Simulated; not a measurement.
# Sc3SnC: a trial structure relaxed

Where does Sc3SnC go from the start given, hexagonal perovskite (2H) type (P6_3/mmc, No. 194)?

Program: an electronic-structure code. Level of theory: DFT PBE, scalar-relativistic, plane waves, PAW. These are calculated values, not measurements.

## (1) Starting point

It takes space group P6_3/mmc (No. 194, hexagonal). Conventional cell: a = 6.330 Å, b = 6.330 Å, c = 5.408 Å, α = 90.00°, β = 90.00°, γ = 120.00°. Sc (site symmetry mm2) has 2 C at 2.10 Å in its first shell of neighbours. Sn (site symmetry -6m2) is surrounded by 12 Sc at 3.17 to 3.40 Å. C (site symmetry -3m) has 6 Sc at 2.10 Å in its first shell of neighbours.

Coordinates:

```
Sc Sn C
1.0
     6.32985    0.00000    0.00000
    -3.16493    5.48181    0.00000
     0.00000    0.00000    5.40792
Sc Sn C
6 2 2
Direct
  0.14600 0.29200 0.25000
  0.85400 0.14600 0.75000
  0.85400 0.70800 0.75000
  0.14600 0.85400 0.25000
  0.70800 0.85400 0.25000
  0.29200 0.14600 0.75000
  0.33333 0.66667 0.75000
  0.66667 0.33333 0.25000
  0.00000 0.00000 0.50000
  0.00000 0.00000 0.00000
```

This is candidate A: hexagonal perovskite (2H) type (P6_3/mmc, No. 194).

## (2) A first look at the start (candidate A)

input.yaml

```yaml
crystal:
  lattice:
    - [6.3298515411, 0.0, 0.0]
    - [-3.1649257705, 5.4818122367, 0.0]
    - [0.0, 0.0, 5.407919345]
  atoms:
    - { symbol: Sc, position: [0.146, 0.2919999999, 0.25] }
    - { symbol: Sc, position: [0.854, 0.146, 0.75] }
    - { symbol: Sc, position: [0.854, 0.7080000001, 0.75] }
    - { symbol: Sc, position: [0.146, 0.854, 0.25] }
    - { symbol: Sc, position: [0.7080000001, 0.854, 0.25] }
    - { symbol: Sc, position: [0.2919999999, 0.146, 0.75] }
    - { symbol: Sn, position: [0.3333333333, 0.6666666667, 0.75] }
    - { symbol: Sn, position: [0.6666666667, 0.3333333333, 0.25] }
    - { symbol: C, position: [0.0, 0.0, 0.5] }
    - { symbol: C, position: [0.0, 0.0, 0.0] }
basis:
  ecutwfc: 420
kpoints:
  mp_grid: { grid: [3, 3, 4] }
hamiltonian:
  xc: pbe
scf:
  occupations: { method: gaussian, width: 0.1 }
  lower_state_search: "off"
output:
  forces: true
  stress: true
  eigenvalues: true
```

On the command line:

```
dft run input.yaml --threads 1 --pin off --max-ram 2560MiB --backend cpu --events-out ev --progress --plain --runs-dir out
```

Log, shortened:

```text
[...]
SCF converged after 7 iterations
Free energy (F): -25370.588233 eV
[...]
E sigma→0 (E₀):  -25370.567773 eV
Entropy (-TS):   -0.040919 eV (-4.092 meV/atom)
Fermi energy:    11.712586 eV
[...]
--- Forces (eV/Å), atoms counted from 1 ---
  atom   1  Sc     0.00000000     3.33697821     0.00000000
  atom   2  Sc    -2.88990790     1.66848911     0.00000000
  atom   3  Sc    -0.00000000    -3.33697821     0.00000000
  atom   4  Sc     2.88990790    -1.66848911     0.00000000
  atom   5  Sc    -2.88990790    -1.66848911     0.00000000
  atom   6  Sc     2.88990790     1.66848911     0.00000000
  atom   7  Sn     0.00000000     0.00000000     0.00000000
  atom   8  Sn     0.00000000    -0.00000000     0.00000000
[...]
--- Stress (GPa, compression-positive) ---
       11.284537       0.000000       0.000000
        0.000000      11.284537       0.000000
        0.000000       0.000000      12.402511
  P = ⅓ Tr σ = 11.6572 GPa (116.572 kbar)
--- Band table (eV; the first three rows and the last of 9) ---
[...]
```

It took 7.5 s on 1 thread of Arm Neoverse V2, shared host; peak memory 0.47 GiB.

The probe gives pressure 11.7 GPa, largest force 3.34 eV/Å, gap on this mesh none (metal). Stress or forces are large, so a loose relaxation on a coarse mesh comes first.

(Part 1 of 3 ends here.)
